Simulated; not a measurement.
**YbNi2 (Fd-3m): equation of state**

One table from this session's results is given with a row withheld; the runs are named, their logs left out.

Program: an electronic-structure code. Level of theory: DFT PBE+U (U_eff = 6 eV on Yb 4f), scalar-relativistic, plane waves, PAW. These are calculated values, not measurements.

## The structure to begin with

It takes space group Fd-3m (No. 227, cubic). The conventional cell has a = 7.195 Å, b = 7.195 Å, c = 7.195 Å, α = 90.00°, β = 90.00°, γ = 90.00°. Around Yb (site symmetry -43m) lie 12 Ni at 2.98 Å and 4 Yb at 3.12 Å. Ni (site symmetry -3m) is surrounded by 6 Ni at 2.54 Å.

Coordinates:

```
Yb Ni
1.0
     0.00000    3.59767    3.59767
     3.59767    0.00000    3.59767
     3.59767    3.59767    0.00000
Yb Ni
2 4
Direct
  0.00000 0.00000 0.00000
  0.25000 0.25000 0.25000
  0.62500 0.62500 0.62500
  0.12500 0.62500 0.62500
  0.62500 0.62500 0.12500
  0.62500 0.12500 0.62500
```

This cell comes from an earlier session at PBE+U (U_eff = 6 eV on Yb 4f): 15.522 Å³/atom at 0.00 GPa, on a 10×10×10 mesh.

Volume factors to run: 0.980, 1.020, 0.960, 1.040.

Set-up of the first run:

input.yaml

```yaml
crystal:
  lattice:
    - [0.0, 3.5735215743, 3.5735215743]
    - [3.5735215743, 0.0, 3.5735215743]
    - [3.5735215743, 3.5735215743, 0.0]
  atoms:
    - { symbol: Yb, position: [0.0, 0.0, 0.0] }
    - { symbol: Yb, position: [0.25, 0.25, 0.25] }
    - { symbol: Ni, position: [0.625, 0.625, 0.625], spin: 0.17 }
    - { symbol: Ni, position: [0.125, 0.625, 0.625], spin: 0.17 }
    - { symbol: Ni, position: [0.625, 0.625, 0.125], spin: 0.17 }
    - { symbol: Ni, position: [0.625, 0.125, 0.625], spin: 0.17 }
basis:
  ecutwfc: 420
  ecutrho_ratio: 4
kpoints:
  mp_grid: { grid: [10, 10, 10] }
hamiltonian:
  xc: pbe
  hubbard:
    sites:
      - { species: Yb, l: f, u_eff: 6.0, starting_ns: start.occupation_matrices }
    ns_hold: { iters: 6 }
scf:
  occupations: { method: gaussian, width: 0.05 }
  lower_state_search: "off"
output:
  forces: true
  stress: true
  eigenvalues: true
  populations: true
  hubbard: { sites: [{ species: Yb, l: f }] }
magnetization:
  spin_polarized: true
```

start.occupation_matrices holds the open shells' occupation matrices from the neighbouring geometry.

On the command line:

```
$ dft run input.yaml --threads 4 --pin off --max-ram 10240MiB --backend cpu --events-out ev --progress --plain --runs-dir out
```

Among the steps run: Volume × 0.980; Volume × 1.020; At 0.960 of the relaxed volume; At 1.040 of the relaxed volume.

One of the session's tables, all rows but one given; the rest of the session is left out.

| volume (Å³/atom) | energy (meV/atom) | pressure (GPa) | moment of atom 3 (μB) |
| --- | --- | --- | --- |
| 14.901 | 8.14 | 4.32 | 0.01 |
| 15.211 | ? | ? | ? |
| 15.522 | 0.00 | 0.00 | 0.15 |
| 15.832 | 1.77 | -1.82 | 0.20 |
| 16.143 | 6.86 | -3.45 | 0.22 |

**Question.** Estimate the row for volume (Å³/atom) = 15.211.

Worked estimate for «energy (meV/atom)». A straight line through the neighbours (14.901, 8.14) and (15.522, 0.00) gives 8.14 + (0.00 − 8.14) × (15.211 − 14.901) / (15.522 − 14.901) = 4.08; a parabola fitted to 3 rows on both sides gives 2.13.

The run gave: energy (meV/atom): 2.00; pressure (GPa): 2.02; moment of atom 3 (μB): 0.08. In «energy (meV/atom)» the line misses by +2.08 and the parabola by +0.13.

volume (Å³/atom), energy (meV/atom) and a bar:
```
    14.90        8.1 ##############################
    15.21        2.0 #######
    15.52        0.0 
    15.83        1.8 #######
    16.14        6.9 #########################
```

Limits of these values: Warnings in the runs' records: filled band counts differ across k points, stability check not made, spin hold released, seeded moment not kept.

Cost: 5 of the runs behind this (inputs of 6 atoms) needed 37 to 77 s of wall time each (median 69 s), on 4 threads of Arm Neoverse V1. The hosts were shared, so the times are rough. The program was a development build.
